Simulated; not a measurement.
**Mg3CdTe4: a closer look at a trial structure**

Aim: for this structure of Mg3CdTe4, get its elastic tensor, locate the band edges and the effective masses and repeat the electronic structure at other levels of theory.

Computed with an electronic-structure code (DFT PBE, scalar-relativistic, plane waves, PAW, unless a step names another level, unless a step's input says otherwise).

1 further run of the same task is left out (set aside as unsound or not needed).

**1. The starting structure**

Symmetry: P-43m, No. 215, cubic system. The conventional cell has a = 6.536 Å, b = 6.536 Å, c = 6.536 Å, α = 90.00°, β = 90.00°, γ = 90.00°. Mg (site symmetry -42m) has 4 Te at 2.82 Å as nearest neighbours. Cd (site symmetry -43m) has 4 Te at 2.87 Å as nearest neighbours. Te (site symmetry 3m) is surrounded by 3 Mg at 2.82 Å and 1 Cd at 2.87 Å.

Structure file:

```
CELL_PARAMETERS angstrom
6.53598 0.00000 0.00000
0.00000 6.53598 0.00000
0.00000 0.00000 6.53598
ATOMIC_POSITIONS crystal
Mg 0.00000 0.00000 0.50000
Mg 0.00000 0.50000 0.00000
Mg 0.50000 0.00000 0.00000
Cd 0.50000 0.50000 0.50000
Te 0.75313 0.75313 0.75313
Te 0.75313 0.24687 0.24687
Te 0.24687 0.75313 0.24687
Te 0.24687 0.24687 0.75313
```

It is the end of an earlier relaxation with the same method, from a generated guess; it is a trial structure. At a tolerance of 0.02 Å it has space group P-43m (No. 215); it has 34.90 Å³/atom, an uncorrected energy of -0.78 eV/atom over the elements and, on its mesh, gap 1.78 eV.

**2. Strained cells: the elastic tensor**

File input.yaml:

```yaml
crystal:
  lattice:
    - [6.5356001659, 0.0, 0.0]
    - [0.0, 6.5356001659, 0.0]
    - [0.0, 0.0, 6.5356001659]
  atoms:
    - { symbol: Mg, position: [0.0, 0.0, 0.5] }
    - { symbol: Mg, position: [0.0, 0.5, 0.0] }
    - { symbol: Mg, position: [0.5, 0.0, 0.0] }
    - { symbol: Cd, position: [0.5, 0.5, 0.5] }
    - { symbol: Te, position: [0.753160682, 0.753160682, 0.753160682] }
    - { symbol: Te, position: [0.753160682, 0.246839318, 0.246839318] }
    - { symbol: Te, position: [0.246839318, 0.753160682, 0.246839318] }
    - { symbol: Te, position: [0.246839318, 0.246839318, 0.753160682] }
basis:
  ecutwfc: 420
kpoints:
  mp_grid: { grid: [4, 4, 4] }
hamiltonian:
  xc: pbe
scf:
  occupations: { method: fixed }
output:
  forces: true
  stress: true
  eigenvalues: true
  polarization: {}
elastic:
  mode: relaxed_ion
  stencil: two_point
```

Run with:

```bash
$ dft run input.yaml --threads 1 --pin off --max-ram 2560MiB --backend cpu --events-out ev --progress --plain --runs-dir out
```

The log of the run:

```text
Warning: RAYON_NUM_THREADS=1 ignored (pool sized by the plan → 1); use --threads N
Engine: dft, x86_64-unknown-linux-gnu
Pseudopotentials: kind: paw
Pseudopotential: Mg, paw, valence charge 10, recommended cutoff 420 eV (normal), Mg.paw
Pseudopotential: Cd, paw, valence charge 20, recommended cutoff 420 eV (normal), Cd.paw
Pseudopotential: Te, paw, valence charge 16, recommended cutoff 420 eV (normal), Te.paw
Functional definition: PBE
  parameter kappa = 0.804
  parameter beta = 0.06672455060314922
  exchange = pbe_x(kappa = kappa, mu = beta*pi^2/3)
  correlation = pbe_c(beta = beta)
Crystal: 8 atoms, lattice volume = 279.162 Å³
Basis set: ecut = 420 eV, 5449 PW (Γ), exchange–correlation on 90×90×90 points (8 copies of the dense FFT grid, shifted against one another)
Bands: 69, of which v1, the nominal top of the filled ones, is band 57 counted from 1 (56 counted from 0)
Symmetry: 24 space group operations
Space group: P-43m (ITA 215), of the structure as read, at distance tolerance 6.5e-5 Å
k-points: 10 of 64 (time reversal used)
Non-local potential: Mg, projectors of the file, l = 0: 3, l = 1: 2, l = 2: 1
Non-local potential: Cd, projectors of the file, l = 0: 3, l = 1: 2, l = 2: 2, l = 3: 1
Non-local potential: Te, projectors of the file, l = 0: 2, l = 1: 2, l = 2: 2, l = 3: 2
PAW form: soft (Blöchl's): semilocal exchange-correlation on the pseudo side does not see the compensation charge
PAW one-centre angular grid: Mg, 110 points (default); XC on 64 Gauss nodes
PAW one-centre angular grid: Cd, 590 points (default); XC on 64 Gauss nodes
PAW one-centre angular grid: Te, 590 points (default); XC on 64 Gauss nodes
Initial density: superposition of atomic densities (neutral atoms: chi_scale 0, normalization atom), corrected by the library's trained network
Initial wavefunctions: pseudopotential atomic-orbital guess
Functional: x = pbe(κ = 0.804, μ = 0.2195149727645171), c = pbe(β = 0.06672455060314922)
SCF iter   1: F=—  HF=-41951.895875 eV  |F-HF|=—  |Δ(HF+E_count)|=         —  Δρ=9.79e-4  dr2=6.25e-3  ethr=1.77e-3  ⟨swp⟩=5.2  Hψ=2165  notcnv=0  defer=80
preconditioner: auto → Resta (q_TF=auto, 2.350 Å⁻¹)  ε∞=3.3  [insulator: Δε(μ)=1.762 eV  Ē_g=9.410 eV  n_scr=56 (ndim 8)  ℏωp=14.4 eV  f_vac=0.148  ε∞_Penn≈3.3]
SCF iter   2: F=—  HF=-41951.894824 eV  |F-HF|=—  |Δ(HF+E_count)|=   1.05e-3  Δρ=5.44e-4  dr2=1.96e-3  ethr=5.48e-6  ⟨swp⟩=2.8  Hψ=1294  notcnv=0  defer=96
SCF iter   3: F=—  HF=-41951.894587 eV  |F-HF|=—  |Δ(HF+E_count)|=   2.37e-4  Δρ=2.03e-4  dr2=1.28e-4  ethr=1.72e-6  ⟨swp⟩=2.0  Hψ=863  notcnv=0  defer=94
SCF iter   4: F=—  HF=-41951.894573 eV  |F-HF|=—  |Δ(HF+E_count)|=   1.41e-5  Δρ=9.43e-5  dr2=3.98e-5  ethr=1.13e-7  ⟨swp⟩=2.0  Hψ=794  notcnv=0  defer=75
SCF iter   5: F=—  HF=-41951.894541 eV  |F-HF|=—  |Δ(HF+E_count)|=   3.16e-5  Δρ=3.57e-5  dr2=4.40e-6  ethr=3.49e-8  ⟨swp⟩=2.0  Hψ=1187  notcnv=0  defer=65
SCF iter   6: F=—  HF=-41951.894513 eV  |F-HF|=—  |Δ(HF+E_count)|=   2.87e-5  Δρ=1.45e-5  dr2=6.60e-7  ethr=3.86e-9  ⟨swp⟩=2.0  Hψ=1157  notcnv=0  defer=63
SCF iter   7: F=—  HF=-41951.894513 eV  |F-HF|=—  |Δ(HF+E_count)|=   8.81e-7  Δρ=4.02e-6  dr2=4.25e-8  ethr=5.79e-10  ⟨swp⟩=2.0  Hψ=1181  notcnv=0  defer=63
SCF iter   8: F=—  HF=-41951.894514 eV  |F-HF|=—  |Δ(HF+E_count)|=   1.25e-7  Δρ=2.89e-6  dr2=2.40e-8  ethr=3.73e-11  ⟨swp⟩=3.0  Hψ=1105  notcnv=0  defer=63
SCF iter   9: F=—  HF=-41951.894514 eV  |F-HF|=—  |Δ(HF+E_count)|=   1.23e-9  Δρ=8.40e-7  dr2=2.26e-9  ethr=2.10e-11  ⟨swp⟩=3.0  Hψ=1197  notcnv=0  defer=63
SCF iter  10: F=—  HF=-41951.894514 eV  |F-HF|=—  |Δ(HF+E_count)|=  1.09e-10  Δρ=7.98e-8  dr2=3.19e-11  ethr=1.98e-12  ⟨swp⟩=2.0  Hψ=1187  notcnv=0  defer=63
SCF iter  11: F=—  HF=-41951.894514 eV  |F-HF|=—  |Δ(HF+E_count)|=  5.09e-11  Δρ=2.64e-8  dr2=2.69e-12  ethr=2.80e-14 (applied; sched 1.00e-12)  ⟨swp⟩=2.0  Hψ=1037  notcnv=0  defer=63
SCF iter  12: F=—  HF=-41951.894514 eV  |F-HF|=—  |Δ(HF+E_count)|=  1.46e-11  Δρ=9.28e-9  dr2=2.82e-13  ethr=2.36e-15 (applied; sched 1.00e-12)  ⟨swp⟩=2.0  Hψ=1037  notcnv=0  defer=63
SCF iter  13: F=-41951.894514 eV  HF=-41951.894514 eV  |F-HF|=2.91e-11  |Δ(HF+E_count)|=  1.46e-11  Δρ=2.96e-9  dr2=3.01e-14  ethr=1.00e-12  ⟨swp⟩=16.5  Hψ=4096  notcnv=0
SCF 1 converged in 13 iterations: F = -41951.894514 eV  dr2 = 3.01e-14
Crystal: 8 atoms, lattice volume = 278.604 Å³
Symmetry: 8 space group operations
k-points: 18 of 64 (time reversal used)
Initial density: handed on by an earlier stage of this run
Initial wavefunctions: pseudopotential atomic-orbital guess (no wavefunctions were taken with the density)
iter 1 solved again at ethr=1.57e-5 eV; its pass at ethr=3.10e-3 eV (dr2=1.79e-2 eV) is discarded
SCF iter   1: F=—  HF=-41951.901158 eV  |F-HF|=—  |Δ(HF+E_count)|=         —  Δρ=3.65e-3  dr2=1.86e-2  ethr=1.57e-5  ⟨swp⟩=2.7  Hψ=5921  notcnv=0  defer=173
preconditioner: auto → Resta (q_TF=auto, 2.351 Å⁻¹)  ε∞=3.3  [insulator: Δε(μ)=1.772 eV  Ē_g=9.453 eV  n_scr=56 (ndim 8)  ℏωp=14.4 eV  f_vac=0.144  ε∞_Penn≈3.3]
SCF iter   2: F=—  HF=-41951.895168 eV  |F-HF|=—  |Δ(HF+E_count)|=   5.99e-3  Δρ=1.48e-3  dr2=2.57e-3  ethr=1.57e-5  ⟨swp⟩=2.4  Hψ=2208  notcnv=0  defer=174
SCF iter   3: F=—  HF=-41951.894531 eV  |F-HF|=—  |Δ(HF+E_count)|=   6.37e-4  Δρ=4.14e-4  dr2=2.00e-4  ethr=2.26e-6  ⟨swp⟩=3.0  Hψ=2193  notcnv=0  defer=169
SCF iter   4: F=—  HF=-41951.894492 eV  |F-HF|=—  |Δ(HF+E_count)|=   3.88e-5  Δρ=5.12e-5  dr2=6.00e-6  ethr=1.75e-7  ⟨swp⟩=2.0  Hψ=2157  notcnv=0  defer=119
SCF iter   5: F=—  HF=-41951.894365 eV  |F-HF|=—  |Δ(HF+E_count)|=   1.28e-4  Δρ=1.58e-5  dr2=7.37e-7  ethr=5.27e-9  ⟨swp⟩=2.0  Hψ=2085  notcnv=0  defer=115
SCF iter   6: F=—  HF=-41951.894365 eV  |F-HF|=—  |Δ(HF+E_count)|=   6.04e-7  Δρ=2.90e-6  dr2=3.64e-8  ethr=6.46e-10  ⟨swp⟩=2.0  Hψ=1509  notcnv=0  defer=115
SCF iter   7: F=—  HF=-41951.894365 eV  |F-HF|=—  |Δ(HF+E_count)|=   5.66e-8  Δρ=1.02e-6  dr2=2.62e-9  ethr=3.19e-11  ⟨swp⟩=2.0  Hψ=2139  notcnv=0  defer=115
SCF iter   8: F=—  HF=-41951.894365 eV  |F-HF|=—  |Δ(HF+E_count)|=   3.57e-9  Δρ=2.51e-7  dr2=2.34e-10  ethr=2.30e-12  ⟨swp⟩=2.0  Hψ=2139  notcnv=0  defer=115
SCF iter   9: F=—  HF=-41951.894365 eV  |F-HF|=—  |Δ(HF+E_count)|=  7.13e-10  Δρ=7.79e-8  dr2=2.18e-11  ethr=2.05e-13 (applied; sched 1.00e-12)  ⟨swp⟩=3.0  Hψ=2226  notcnv=0  defer=115
SCF iter  10: F=—  HF=-41951.894365 eV  |F-HF|=—  |Δ(HF+E_count)|=  2.18e-11  Δρ=3.02e-8  dr2=3.65e-12  ethr=1.92e-14 (applied; sched 1.00e-12)  ⟨swp⟩=2.0  Hψ=1869  notcnv=0  defer=115
SCF iter  11: F=—  HF=-41951.894365 eV  |F-HF|=—  |Δ(HF+E_count)|=  7.28e-12  Δρ=9.36e-9  dr2=3.10e-13  ethr=3.20e-15 (applied; sched 1.00e-12)  ⟨swp⟩=2.0  Hψ=2103  notcnv=0  defer=115
SCF iter  12: F=-41951.894365 eV  HF=-41951.894365 eV  |F-HF|=0.00e0  |Δ(HF+E_count)|=  1.46e-11  Δρ=3.99e-9  dr2=4.34e-14  ethr=1.00e-12  ⟨swp⟩=4.9  Hψ=3844  notcnv=0
SCF 2 converged in 12 iterations: F = -41951.894365 eV  dr2 = 4.34e-14
relax step   1: F+E_penalty+E_count = -41951.89436523 eV  Δ(F+E_penalty+E_count) = +0.000e0 eV  max|allowed force component| = 1.137e-3 eV/Å  Δτ_max = 0.0000 Å  (12 SCF iters, accepted)
[... from here on, the SCF cycles and remarks between the steps are left out ...]
relax step   2: F+E_penalty+E_count = -41951.89436512 eV  Δ(F+E_penalty+E_count) = +1.042e-7 eV  max|allowed force component| = 1.251e-3 eV/Å  Δτ_max = 0.0004 Å  (8 SCF iters, rejected (line search))
relax step   3: F+E_penalty+E_count = -41951.89436565 eV  Δ(F+E_penalty+E_count) = -4.213e-7 eV  max|allowed force component| = 2.373e-7 eV/Å  Δτ_max = 0.0002 Å  (7 SCF iters, accepted)
relax step   1: F+E_penalty+E_count = -41951.89436780 eV  Δ(F+E_penalty+E_count) = +0.000e0 eV  max|allowed force component| = 1.158e-3 eV/Å  Δτ_max = 0.0000 Å  (12 SCF iters, accepted)
relax step   2: F+E_penalty+E_count = -41951.89436770 eV  Δ(F+E_penalty+E_count) = +9.341e-8 eV  max|allowed force component| = 1.252e-3 eV/Å  Δτ_max = 0.0004 Å  (8 SCF iters, rejected (line search))
relax step   3: F+E_penalty+E_count = -41951.89436825 eV  Δ(F+E_penalty+E_count) = -4.485e-7 eV  max|allowed force component| = 1.095e-7 eV/Å  Δτ_max = 0.0002 Å  (8 SCF iters, accepted)
relax step   1: F+E_penalty+E_count = -41951.89441242 eV  Δ(F+E_penalty+E_count) = +0.000e0 eV  max|allowed force component| = 9.646e-3 eV/Å  Δτ_max = 0.0000 Å  (12 SCF iters, accepted)
relax step   2: F+E_penalty+E_count = -41951.89445362 eV  Δ(F+E_penalty+E_count) = -4.120e-5 eV  max|allowed force component| = 3.102e-3 eV/Å  Δτ_max = 0.0020 Å  (9 SCF iters, accepted)
relax step   3: F+E_penalty+E_count = -41951.89445718 eV  Δ(F+E_penalty+E_count) = -3.568e-6 eV  max|allowed force component| = 1.043e-3 eV/Å  Δτ_max = 0.0008 Å  (8 SCF iters, accepted)
relax step   4: F+E_penalty+E_count = -41951.89445750 eV  Δ(F+E_penalty+E_count) = -3.184e-7 eV  max|allowed force component| = 5.017e-4 eV/Å  Δτ_max = 0.0003 Å  (8 SCF iters, accepted)
relax step   5: F+E_penalty+E_count = -41951.89445753 eV  Δ(F+E_penalty+E_count) = -3.209e-8 eV  max|allowed force component| = 1.127e-5 eV/Å  Δτ_max = 0.0001 Å  (7 SCF iters, accepted)
relax step   1: F+E_penalty+E_count = -41951.89441242 eV  Δ(F+E_penalty+E_count) = +0.000e0 eV  max|allowed force component| = 9.646e-3 eV/Å  Δτ_max = 0.0000 Å  (12 SCF iters, accepted)
relax step   2: F+E_penalty+E_count = -41951.89445362 eV  Δ(F+E_penalty+E_count) = -4.120e-5 eV  max|allowed force component| = 3.102e-3 eV/Å  Δτ_max = 0.0020 Å  (9 SCF iters, accepted)
relax step   3: F+E_penalty+E_count = -41951.89445718 eV  Δ(F+E_penalty+E_count) = -3.567e-6 eV  max|allowed force component| = 1.043e-3 eV/Å  Δτ_max = 0.0008 Å  (8 SCF iters, accepted)
relax step   4: F+E_penalty+E_count = -41951.89445750 eV  Δ(F+E_penalty+E_count) = -3.184e-7 eV  max|allowed force component| = 5.017e-4 eV/Å  Δτ_max = 0.0003 Å  (8 SCF iters, accepted)
relax step   5: F+E_penalty+E_count = -41951.89445753 eV  Δ(F+E_penalty+E_count) = -3.212e-8 eV  max|allowed force component| = 1.127e-5 eV/Å  Δτ_max = 0.0001 Å  (7 SCF iters, accepted)
iter 1 solved again at ethr=1.00e-12 eV; its pass at ethr=3.10e-3 eV (dr2=1.05e-10 eV) is discarded
SCF iter   1: F=—  HF=-41951.894538 eV  |F-HF|=—  |Δ(HF+E_count)|=         —  Δρ=4.64e-7  dr2=1.10e-10  ethr=1.00e-12  ⟨swp⟩=2.0  Hψ=5019  notcnv=0  defer=126
SCF iter   2: F=—  HF=-41951.894458 eV  |F-HF|=—  |Δ(HF+E_count)|=   8.08e-5  Δρ=2.26e-7  dr2=2.85e-11  ethr=9.64e-14 (applied; sched 1.00e-12)  ⟨swp⟩=4.0  Hψ=4004  notcnv=0  defer=126
SCF iter   3: F=—  HF=-41951.894458 eV  |F-HF|=—  |Δ(HF+E_count)|=  5.09e-11  Δρ=1.52e-7  dr2=1.21e-11  ethr=2.50e-14 (applied; sched 1.00e-12)  ⟨swp⟩=2.0  Hψ=2023  notcnv=0  defer=126
SCF iter   4: F=—  HF=-41951.894458 eV  |F-HF|=—  |Δ(HF+E_count)|=  2.91e-11  Δρ=1.02e-7  dr2=5.25e-12  ethr=1.06e-14 (applied; sched 1.00e-12)  ⟨swp⟩=2.9  Hψ=2433  notcnv=0  defer=126
SCF iter   5: F=—  HF=-41951.894458 eV  |F-HF|=—  |Δ(HF+E_count)|=  1.46e-11  Δρ=6.72e-8  dr2=2.30e-12  ethr=4.60e-15 (applied; sched 1.00e-12)  ⟨swp⟩=2.0  Hψ=1412  notcnv=0  defer=126
SCF iter   6: F=—  HF=-41951.894458 eV  |F-HF|=—  |Δ(HF+E_count)|=  1.46e-11  Δρ=4.74e-8  dr2=1.13e-12  ethr=2.02e-15 (applied; sched 1.00e-12)  ⟨swp⟩=2.0  Hψ=1375  notcnv=0  defer=126
SCF iter   7: F=—  HF=-41951.894458 eV  |F-HF|=—  |Δ(HF+E_count)|=  7.28e-12  Δρ=2.56e-8  dr2=3.32e-13  ethr=9.95e-16 (applied; sched 1.00e-12)  ⟨swp⟩=2.0  Hψ=2253  notcnv=0  defer=126
SCF iter   8: F=—  HF=-41951.894458 eV  |F-HF|=—  |Δ(HF+E_count)|=    0.00e0  Δρ=1.54e-8  dr2=1.20e-13  ethr=2.92e-16 (applied; sched 1.00e-12)  ⟨swp⟩=2.1  Hψ=2093  notcnv=0  defer=126
SCF iter   9: F=-41951.894458 eV  HF=-41951.894458 eV  |F-HF|=2.18e-11  |Δ(HF+E_count)|=  2.18e-11  Δρ=7.40e-9  dr2=2.80e-14  ethr=1.00e-12  ⟨swp⟩=4.0  Hψ=4140  notcnv=0
SCF 21 converged in 9 iterations: F = -41951.894458 eV  dr2 = 2.80e-14
NSCF: frozen V_eff on 24 k-points
NSCF: frozen V_eff on 12 k-points
SCF converged after 13 iterations
Free energy (F): -41951.894514 eV
Harris-Foulkes:  -41951.894514 eV  (|F-HF|=2.91e-11)
Internal energy: -41951.894514 eV  (E = F + TS)
E sigma→0 (E₀):  -41951.894514 eV
Fermi energy:    4.750049 eV
--- Per-component energies (eV) ---
  E_band       = -2846.783046
  E_kinetic    = 1452.471438
  E_local      = -15827.419784  (includes V_loc(G=0)·N_el)
  E_nonlocal   = -919.083292
  E_hartree    = 7673.450868
  E_xc         = -759.517760
  E_vxc        = -748.634890  (∫ρ·V_xc dr)
  E_paw        = -23613.671358  (= ΣΔE_a)
  E_vpaw       = -2151.017575  (= ΣTr[D̂ρ^β])
  E_aug_tail   = -0.000688  (compensation charges beyond the density's cutoff)
  E_ewald      = -9958.123938
  E_smearing   = -0.000000  (= −TS)
  E_closure    = -0.000000  (closes the sum)
  Σ components = -41951.894514   (vs F -41951.894514, Δ=0.00e0)
--- Forces (eV/Å), atoms counted from 1 ---
  atom   1  Mg    -0.00000000     0.00000000     0.00000000
  atom   2  Mg    -0.00000000     0.00000000    -0.00000000
  atom   3  Mg    -0.00000000    -0.00000000     0.00000000
  atom   4  Cd    -0.00000000     0.00000000    -0.00000000
  atom   5  Te    -0.00002094    -0.00002094    -0.00002094
  atom   6  Te    -0.00002094     0.00002094     0.00002094
  atom   7  Te     0.00002094    -0.00002094     0.00002094
  atom   8  Te     0.00002094     0.00002094    -0.00002094
  max |Σ_I F_I| component: 1.35e-16 eV/Å
--- Stress (GPa, compression-positive) ---
       -0.000235       0.000000      -0.000000
       -0.000000      -0.000235      -0.000000
        0.000000      -0.000000      -0.000235
  P = ⅓ Tr σ = -0.0002 GPa (-0.002 kbar)
--- Band table (eV; the first three rows and the last of 10) ---
  k-point 0: bands = ["-96.8589", "-70.4836", "-70.4836", "-70.4836", "-57.9215", "-57.9215", "-57.9215", "-37.2388", "-37.2388", "-37.2388", "-37.2388", "-37.2388", "-37.2388", "-37.2363", "-37.2363", "-37.2363", "-30.5308", "-30.5300", "-30.5300", "-30.5300", "-30.5180", "-30.5180", "-30.5176", "-30.5176", "-30.5176", "-30.5172", "-30.5172", "-30.5172", "-30.4929", "-30.4929", "-30.4925", "-30.4925", "-30.4925", "-30.4921", "-30.4921", "-30.4921", "-5.5414", "-4.8888", "-4.8888", "-4.8888", "-2.7649", "-2.7649", "-2.7143", "-2.7143", "-2.7143", "1.1656", "1.7114", "1.7114", "3.4685", "3.4685", "3.4685", "3.4896", "3.4896", "3.4896", "4.7500", "4.7500", "4.7500", "6.5261", "7.6209", "7.6209", "7.6209", "7.6249", "8.3517", "8.3517", "9.9950", "9.9950", "9.9950", "13.0234", "13.4560"]
[... 3 lines left out ...]
--- Elastic constants: 2 strain directions × 2 members + reference (group order 24) ---
  dense FFT box of the reference and of every strained cell: 45×45×45
  strains applied: 11, 23; error gains: componentwise 1.00 (the most a stress slope's error grows in a printed constant), spectral 1.73 (1 for all six strains in a standard setting)
  C = ∂σ_k/∂η_j (tension-positive GPa; Voigt order 11 22 33 23 13 12):
        44.583     29.003     29.003      0.000     -0.000     -0.000
        29.003     44.583     29.003     -0.000     -0.000      0.000
        29.003     29.003     44.583      0.000      0.000     -0.000
        -0.000     -0.000      0.000     17.527     -0.000      0.000
         0.000      0.000      0.000      0.000     17.527      0.000
        -0.000      0.000     -0.000      0.000      0.000     17.527
  reference stress σ⁰ (GPa):      0.000      0.000      0.000      0.000     -0.000     -0.000
  C* (energy form; C + prestress term) asymmetry max|C*_kj − C*_jk| = 7.105e-15 GPa — a small one proves nothing (zero by symmetry where the batch's group is 432, −43m or m−3m); a large one is finite-difference/SCF noise where every solve meets its electron count
  moduli (Voigt/Reuss/Hill, GPa): K = 34.20/34.20/34.20   G = 13.63/11.69/12.66   E = 33.80   ν = 0.335
  mechanically stable: yes (min eigenvalue of sym C = 15.58 GPa)
  e, the proper piezoelectric tensor (elastic.mode: relaxed_ion; C/m²; rows x y z; Voigt order 11 22 33 23 13 12):
       0.00000   -0.00000   -0.00000    0.05554    0.00000    0.00000
       0.00000    0.00000    0.00000   -0.00000    0.05554   -0.00000
       0.00000   -0.00000    0.00000    0.00000   -0.00000    0.05554
  ±, each entry's uncertainty from the finite density of the strings (C/m²), an estimate: the size of the correction for it that the entry includes:
       0.00000    0.00000    0.00000    0.00614    0.00000    0.00000
       0.00000    0.00000    0.00000    0.00000    0.00614    0.00000
       0.00000    0.00000    0.00000    0.00000    0.00000    0.00614
  the group's symmetry takes up to 3.5e-8 C/m² out of the measured responses: error of the strings' finite density and of the mesh across them, as far as it breaks the symmetry (raise kpoints.mp_grid and any string_points); the largest step of a string from the reference is 0.010 rad
  the stresses are not corrected for the forces that the relaxations left standing (`elastic.f_tol`)
  strain η (Voigt 11):  stress-route row diagonal C_11 = 44.58 GPa, energy-path curvature d²(F+E_count+ΔE)/dδ²/Ω₀ = 44.58 GPa
         δ    σ_11 (GPa)             F (eV)   n_scf  n_hpsi   n_pw
    -2.000e-3      -0.0890      -41951.8943656       8   19676   5520   relax 3 steps, max|allowed force component| 2.37e-7 eV/Å
     2.000e-3       0.0893      -41951.8943682      10   22750   5520   relax 3 steps, max|allowed force component| 1.09e-7 eV/Å
  strain η (Voigt 23):  stress-route row diagonal C_44 = 17.53 GPa, energy-path curvature d²(F+E_count+ΔE)/dδ²/Ω₀ = 17.52 GPa
         δ    σ_23 (GPa)             F (eV)   n_scf  n_hpsi   n_pw
    -2.000e-3      -0.0351      -41951.8944575       9   25193   5520   relax 5 steps, max|allowed force component| 1.13e-5 eV/Å
     2.000e-3       0.0351      -41951.8944575       9   25080   5520   relax 5 steps, max|allowed force component| 1.13e-5 eV/Å
--- Formal polarisation (Berry phase): one branch of a lattice of values; only differences between neighbouring runs are physical ---
  axis  mesh            electronic          ionic      p = total  spread (rad)  least overlap  resolved gap  δp at fixed H ≤   (phases in cycles; p mod 2; gap in eV; gap and δp judge the states as solved, not the mesh's step, its correction or the SCF's stop)
  b1    4×4×4           1.00000000    47.00000000    48.00000000      0.082762         0.8651        1.7760           1.9e-5
  b2    4×4×4          -1.00000000    47.00000000    46.00000000      0.082762         0.8651        1.7760           1.9e-5
  b3    4×4×4          -1.00000000    47.00000000    46.00000000      0.082762         0.8651        1.7760           1.9e-5
  quantum along a1:   0.04682298 e/Å² =    75.018684 µC/cm²
  quantum along a2:   0.04682298 e/Å² =    75.018684 µC/cm²
  quantum along a3:   0.04682298 e/Å² =    75.018684 µC/cm²
  P = (  1.12375151,   1.07692853,   1.07692853) e/Å² = ( 1800.448407,  1725.429723,  1725.429723) µC/cm²  (mod the quanta)
```

Run time: 23 min. Hardware: 1 thread of Intel Xeon at 2.50GHz (Skylake/Cascade Lake), shared host; peak memory 0.85 GiB.

Derived from the tensor and the density, 4.138 g/cm³, with v_l = √((B+4G/3)/ρ), v_t = √(G/ρ), v_m = [(2/v_t³+1/v_l³)/3]^(−1/3) and Θ = (ħ/k_B)·v_m·(6π²n/V)^(1/3):

| quantity | value |
| --- | --- |
| bulk modulus B | 34.2 GPa |
| shear modulus G | 12.7 GPa |
| B/G | 2.70 |
| universal anisotropy index | 0.83 |
| sound speeds v_l, v_t | 3513, 1749 m/s |
| Debye temperature Θ | 179 K |

Young's modulus by Cartesian direction:

| direction | E (GPa) |
| --- | --- |
| (1, 0, 0) | 22 |
| (0, 1, 0) | 22 |
| (0, 0, 1) | 22 |
| (1, 1, 0) | 35 |
| (1, 0, 1) | 35 |
| (0, 1, 1) | 35 |
| (1, 1, 1) | 45 |

Proper relaxed-ion piezoelectric tensor e (C/m²; columns xx yy zz yz xz xy; signs follow the cell's orientation):

```
x   0.000 0.000 0.000 0.056 0.000 0.000
y   0.000 0.000 0.000 0.000 0.056 0.000
z   0.000 0.000 0.000 0.000 0.000 0.056
```

Strain coefficients d = e·C⁻¹ (pC/N):

```
x   0.00 0.00 0.00 3.17 0.00 0.00
y   0.00 0.00 0.00 0.00 3.17 0.00
z   0.00 0.00 0.00 0.00 0.00 3.17
```

[end of part 1 of 2]
